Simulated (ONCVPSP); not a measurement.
**Nb, ONCV: a sweep of the radius of the f waves**

One potential is built and tested. Then the radius of the f waves is changed, to learn what it costs or gains.

The numbers are computed with ONCVPSP 4.0.1 (LDA (Perdew-Wang 92), scalar-relativistic, spin-unpolarised reference atom).

## (1) The atom and the settings

The settings as typed:

```
element                 : niobium (Nb, Z = 41)
type                    : optimised norm-conserving Vanderbilt (ONCV)
frozen core             : [Ar] 3d10 4s2
valence charge          : 11
reference configuration : 4p6 4d3 (charge +2)
partial waves           : s scattering state at 0.24 Ha: rc 2.80 bohr, ncon 4, nbas 7, qcut 2.2 1/bohr, 2 projectors, debl 0.7 Ha; 4p: rc 1.85 bohr, ncon 4, nbas 7, qcut 6.4 1/bohr, 1 projector; 4d: rc 2.65 bohr, ncon 4, nbas 8, qcut 5.9 1/bohr, 2 projectors, debl 1.8 Ha; f scattering state at 0.12 Ha: rc 2.10 bohr, ncon 4, nbas 8, qcut 5.9 1/bohr, 2 projectors, debl 1.6 Ha
local potential         : polynomial inside 1.20 bohr (lpopt 5, dvloc0 -1 Ha)
core correction         : Teter function, fcfact 2.5, rcfact 1.4
```

## (2) Generation of the first potential

Nb.dat

```
# ATOM AND REFERENCE CONFIGURATION
# atsym  z   nc   nv     iexc    psfile
  Nb 41.00    7    2  -001012      upf
#
#   n    l    f
    1    0    2.00
    2    0    2.00
    2    1    6.00
    3    0    2.00
    3    1    6.00
    3    2   10.00
    4    0    2.00
    4    1    6.00
    4    2    3.00
#
# PSEUDOPOTENTIAL AND OPTIMIZATION
# lmax
    3
#
#   l,   rc,      ep,       ncon, nbas, qcut
    0    2.80    0.24    4    7    2.20
    1    1.85    0.00    4    7    6.40
    2    2.65    0.00    4    8    5.90
    3    2.10    0.12    4    8    5.90
#
# LOCAL POTENTIAL
# lloc, lpopt,  rc(5),   dvloc0
    4    5    1.20   -1.00
#
# VANDERBILT-KLEINMAN-BYLANDER PROJECTORs
# l, nproj, debl
    0    2    0.70
    1    1    1.20
    2    2    1.80
    3    2    1.60
#
# MODEL CORE CHARGE
# icmod, fcfact, rcfact
    3    2.50    1.40
#
# LOG DERIVATIVE ANALYSIS
# epsh1, epsh2, depsh
   -3.00    5.00    0.02
#
# OUTPUT GRID
# rlmax, drl
    6.00    0.01
#
# TEST CONFIGURATIONS
# ncnf
    4
# nvcnf
#   n    l    f
    3
    4    1    6.00
    4    2    4.00
    5    0    1.00
#
    2
    4    1    6.00
    4    2    4.00
#
    2
    4    1    6.00
    4    2    2.00
#
    4
    4    1    6.00
    4    2    3.00
    5    0    1.00
    5    1    1.00
#
```

Launch:

```bash
$ oncvpsp.x < Nb.dat > Nb.out
```

What the program wrote to Nb.out (without the consistency checks and plot data):

```text
ONCVPSP  (Optimized Norm-Conservinng Vanderbilt PSeudopotential)
scalar-relativistic version 4.0.1

#   n    l    f        energy (Ha)
    1    0    2.00    -6.9087391E+02
    2    0    2.00    -9.7222824E+01
    2    1    6.00    -8.6949058E+01
    3    0    2.00    -1.6744008E+01
    3    1    6.00    -1.3386070E+01
    3    2   10.00    -7.8781769E+00
    4    0    2.00    -2.7935943E+00
    4    1    6.00    -1.9116487E+00
    4    2    3.00    -7.1012497E-01

Reference configufation results
  iterations    24
  all-electron total energy (Ha)   -3.81476755D+03

Begin loop to  construct optimized pseudo wave functions
and semi-local pseudopoentials for all angular momenta

WARNING wellstate: moderately localized bound state found for n= 5 l=  0
WARNING scattering state with energy  0.05000000
WARNING will be used for the first projector

   Wellstate for l =  0  n =  6
     eigenvalue =   0.0500
     asymptotic potential =   0.5500
     half-point radius =  4.8615

   Wellstate for l =  0  n =  7
     eigenvalue =   0.7500
     asymptotic potential =   1.2500
     half-point radius =  5.4552

Calculating optimized projector #   1

 for l=   0

    Fraction of norm inside rc  0.209363
    Optimizing pswf for qcut=   2.19 a_B^-1,  ecut=   2.40 Ha
    Residual kinetic energy error=  1.35D-02 Ha

    Energy error per electron        Cutoff
         Ha          eV             Ha
         0.01000     0.27211        2.68
         0.00100     0.02721       11.11
         0.00010     0.00272       15.28
         0.00001     0.00027       17.58

Calculating optimized projector #   2

 for l=   0

    Fraction of norm inside rc  0.122291
    Optimizing pswf for qcut=   2.19 a_B^-1,  ecut=   2.40 Ha
    Residual kinetic energy error=  5.74D-02 Ha

    Energy error per electron        Cutoff
         Ha          eV             Ha
         0.01000     0.27211        3.33
         0.00100     0.02721        7.84
         0.00010     0.00272       14.71
         0.00001     0.00027       22.14

Calculating optimized projector #   1

 for l=   1

    Fraction of norm inside rc  0.882851
    Optimizing pswf for qcut=   6.40 a_B^-1,  ecut=  20.49 Ha
    Residual kinetic energy error=  3.97D-06 Ha

    Energy error per electron        Cutoff
         Ha          eV             Ha
         0.01000     0.27211        8.53
         0.00100     0.02721       10.78
         0.00010     0.00272       12.85
         0.00001     0.00027       17.49

   Wellstate for l =  2  n =  6
     eigenvalue =   1.0899
     asymptotic potential =   1.5899
     half-point radius =  4.2147

Calculating optimized projector #   1

 for l=   2

    Fraction of norm inside rc  0.851640
    Optimizing pswf for qcut=   5.90 a_B^-1,  ecut=  17.42 Ha
    Residual kinetic energy error=  5.80D-07 Ha

    Energy error per electron        Cutoff
         Ha          eV             Ha
         0.01000     0.27211        9.55
         0.00100     0.02721       12.10
         0.00010     0.00272       13.99
         0.00001     0.00027       15.78

Calculating optimized projector #   2

 for l=   2

    Fraction of norm inside rc  0.232097
    Optimizing pswf for qcut=   5.90 a_B^-1,  ecut=  17.42 Ha
    Residual kinetic energy error=  1.04D-05 Ha

    Energy error per electron        Cutoff
         Ha          eV             Ha
         0.01000     0.27211       10.87
         0.00100     0.02721       13.42
         0.00010     0.00272       15.65
         0.00001     0.00027       17.71

   Wellstate for l =  3  n =  4
     eigenvalue =   0.1200
     asymptotic potential =   0.6200
     half-point radius =  3.7503

   Wellstate for l =  3  n =  6
     eigenvalue =   1.7200
     asymptotic potential =   2.2200
     half-point radius =  4.3253

Calculating optimized projector #   1

 for l=   3

    Fraction of norm inside rc  0.197073
    Optimizing pswf for qcut=   5.90 a_B^-1,  ecut=  17.43 Ha
    Residual kinetic energy error=  1.20D-04 Ha

    Energy error per electron        Cutoff
         Ha          eV             Ha
         0.01000     0.27211       10.24
         0.00100     0.02721       14.16
         0.00010     0.00272       17.89
         0.00001     0.00027       55.47

Calculating optimized projector #   2

 for l=   3

    Fraction of norm inside rc  0.167255
    Optimizing pswf for qcut=   5.90 a_B^-1,  ecut=  17.43 Ha
    Residual kinetic energy error=  4.49D-03 Ha

    Energy error per electron        Cutoff
         Ha          eV             Ha
         0.01000     0.27211       15.89
         0.00100     0.02721       26.26
         0.00010     0.00272       67.55
         0.00001     0.00027       78.13

Construct Vanderbilt / Kleinmman-Bylander projectors

B matrix Hermiticity error, ll=   0
   1   2    2.7113E-05

  Orthonormal projector coefficients  7.3267E+00  9.5562E-01

B matrix Hermiticity error, ll=   2
   1   2   -1.0526E-04

  Orthonormal projector coefficients  4.6346E+00 -7.0647E-01

B matrix Hermiticity error, ll=   3
   1   2   -4.4421E-05

  Orthonormal projector coefficients -3.9637E+00 -3.1039E+00

Model core correction analysis
  based on d2Exc/dn_idn_j

d2excae - all-electron derivatives

   -2.698021D-02   -1.897788D-02
   -1.897769D-02   -2.229061D-02

d2excps - pseudofunction derivatives with no core correction

   -3.791319D-02   -2.310157D-02
   -2.310167D-02   -2.614658D-02

rms 2nd derivative error    6.488657E-03

rmatch, rhocmatch    0.8799    6.8069

Teter function model core charge with specified parameters

d2excps - pseudofunction derivatives with core correction

   -3.187726D-02   -2.137520D-02
   -2.137497D-02   -2.546799D-02

rms 2nd derivative error    3.375313E-03

Pseudoatom total energy  -37.275079

Diagnostic tests using Vanderbilt-Kleinman-Bylander pseudopotentials
  1 or more projectors used as specified by nproj input data

   l    rcore       rmatch      e in        delta e   norm test  slope test

   0   2.8081374   2.8933985   0.0500000   0.0000002   1.0000907   1.0000907
   0   2.8081374   2.8933985   0.7500000   0.0000020   1.0001558   1.0001558

   1   1.8584791   1.9149066  -1.9116487  -0.0000025   0.9999958   1.0000028

   2   2.6609489   2.7417410  -0.7101250  -0.0000008   1.0000402   1.0000464
   2   2.6609489   2.7417410   1.0898750   0.0000135   1.0000732   1.0000732

   3   2.1072462   2.1712268   0.1200000   0.0000112   1.0000384   1.0000384
   3   2.1072462   2.1712268   1.7200000  -0.0000003   1.0001999   1.0001999

 Testing for bound ghosts
   n   l    E NL Schr. Eq   E Basis Diag.   E Cutoff

       0                       -5.247163     24.92  WARNING - GHOST(-)
       0                       -0.632827     24.92  WARNING - GHOST(-)
       0                       -0.192736     24.92  WARNING - GHOST(-)

   2   1       -1.911651       -1.911643     45.09

   3   2       -0.710126       -0.710106     48.77

   4   3       -0.156047       -0.049568     86.96

 Testing for highly-localized positive-energy ghosts
       l    <radius>/rc     E Basis Diag.   E Cutoff

       0        0.893413        2.423715     24.92  WARNING - GHOST(+)

Test configuration 0

   n   l     f        eae           eps        diff
   1   0  2.0000 -690.87390532
   2   0  2.0000  -97.22282389
   2   1  6.0000  -86.94905826
   3   0  2.0000  -16.74400803
   3   1  6.0000  -13.38607023
   3   2 10.0000   -7.87817692
   4   0  2.0000   -2.79359426
   4   1  6.0000   -1.91164869   -1.91165124   -2.54D-06
   4   2  3.0000   -0.71012497   -0.71012581   -8.44D-07

    Total energies and differences
      AE_ref= -3.81476755D+03  AE_tst= -3.81476755D+03  dif=  0.00D+00
      PS_ref= -3.72750787D+01  PS_tst= -3.72750787D+01  dif=  0.00D+00
      PSP excitation error=  0.00D+00

Test configuration 1

psatom: WARNING lschvkbb convergence error n,l,iter=   1   0   2
ea(ii),et,emin,emax -3.574143E-01 -3.931557E-01 -3.931557E-01 -3.931557E-01
run_config: WARNING for fully non-local PS atom, stg. 2
 WARNING no output for configuration 2

Test configuration 2

   n   l     f        eae           eps        diff
   1   0  2.0000 -690.45932392
   2   0  2.0000  -96.80379008
   2   1  6.0000  -86.53041326
   3   0  2.0000  -16.32721619
   3   1  6.0000  -12.96929592
   3   2 10.0000   -7.46097814
   4   0  2.0000   -2.38731636
   4   1  6.0000   -1.51178078   -1.51204543   -2.65D-04
   4   2  4.0000   -0.35084414   -0.35143392   -5.90D-04

    Total energies and differences
      AE_ref= -3.81476755D+03  AE_tst= -3.81529210D+03  dif= -5.25D-01
      PS_ref= -3.72750787D+01  PS_tst= -3.78000789D+01  dif= -5.25D-01
      PSP excitation error=  4.44D-04

Test configuration 3

   n   l     f        eae           eps        diff
   1   0  2.0000 -691.37447428
   2   0  2.0000  -97.73049557
   2   1  6.0000  -87.45618475
   3   0  2.0000  -17.24571533
   3   1  6.0000  -13.88772212
   3   2 10.0000   -8.38065167
   4   0  2.0000   -3.27171145
   4   1  6.0000   -2.37953072   -2.37716772    2.36D-03
   4   2  2.0000   -1.13159770   -1.12830003    3.30D-03

    Total energies and differences
      AE_ref= -3.81476755D+03  AE_tst= -3.81385123D+03  dif=  9.16D-01
      PS_ref= -3.72750787D+01  PS_tst= -3.63601022D+01  dif=  9.15D-01
      PSP excitation error=  1.34D-03

Test configuration 4

psatom: WARNING lschvkbb convergence error n,l,iter=   1   0   2
ea(ii),et,emin,emax -6.318093E-01 -6.949902E-01 -6.949902E-01 -6.949902E-01
run_config: WARNING for fully non-local PS atom, stg. 2
 WARNING no output for configuration 5
```

It took 4.3 s on 1 thread, shared host.

The projector energies used in the s channel were 0.050, 0.750 Ha; the program set a typed value aside.

All-electron and pseudo partial waves u(r) = r·R(r), from the program's wave files:

```
r (bohr)    4d AE   4d PS    4p AE   4p PS
   0.140  -0.2101  0.0035   0.1384  0.0399
   0.280  -0.3567  0.0265  -0.4792  0.1521
   0.420  -0.2270  0.0826  -0.3878  0.3164
   0.560   0.0155  0.1758   0.0573  0.5039
   0.700   0.2591  0.2988   0.4950  0.6834
   0.840   0.4587  0.4365   0.7969  0.8283
   0.980   0.6034  0.5698   0.9536  0.9212
   1.120   0.6973  0.6812   0.9966  0.9560
   1.260   0.7495  0.7589   0.9641  0.9369
   1.400   0.7701  0.7990   0.8879  0.8757
   1.540   0.7675  0.8045   0.7910  0.7876
   1.680   0.7487  0.7833   0.6881  0.6877
   1.820   0.7188  0.7447   0.5881  0.5881
   1.960   0.6819  0.6976   0.4959  0.4959
   2.100   0.6406  0.6482   0.4137  0.4137
   2.240   0.5972  0.5998   0.3422  0.3422
   2.380   0.5530  0.5536   0.2811  0.2811
   2.520   0.5093  0.5094   0.2295  0.2295
   2.660   0.4669  0.4668   0.1864  0.1864
   2.800   0.4261  0.4261   0.1508  0.1508
   2.940   0.3874  0.3874   0.1215  0.1215
   3.080   0.3511  0.3511   0.0976  0.0976
   3.220   0.3172  0.3172   0.0781  0.0781
   3.360   0.2857  0.2857   0.0624  0.0624
   3.500   0.2567  0.2567   0.0497  0.0497
   3.640   0.2301  0.2301   0.0395  0.0395
```

Densities times 4π (e/bohr³); a dash where the program caps the true core:

```
r (bohr)  pseudo valence  true core  model core
   0.140          0.4886          –       16.33
   0.420           3.521          –       11.73
   0.700           6.265      24.42       5.919
   0.980           6.316      4.032       1.983
   1.260           4.406      1.298      0.3895
   1.540           2.389     0.4303     0.03166
   1.820           1.129     0.1322   4.933e-05
   2.100          0.5187    0.03855   0.0003328
   2.380           0.246    0.01088   1.373e-05
   2.660          0.1219   0.003006   1.566e-05
   2.940         0.06236  0.0008209   3.097e-06
   3.220         0.03264   0.000222   1.176e-06
   3.500         0.01735   5.97e-05   7.367e-07
```

(Continued in part 2 of 3.)
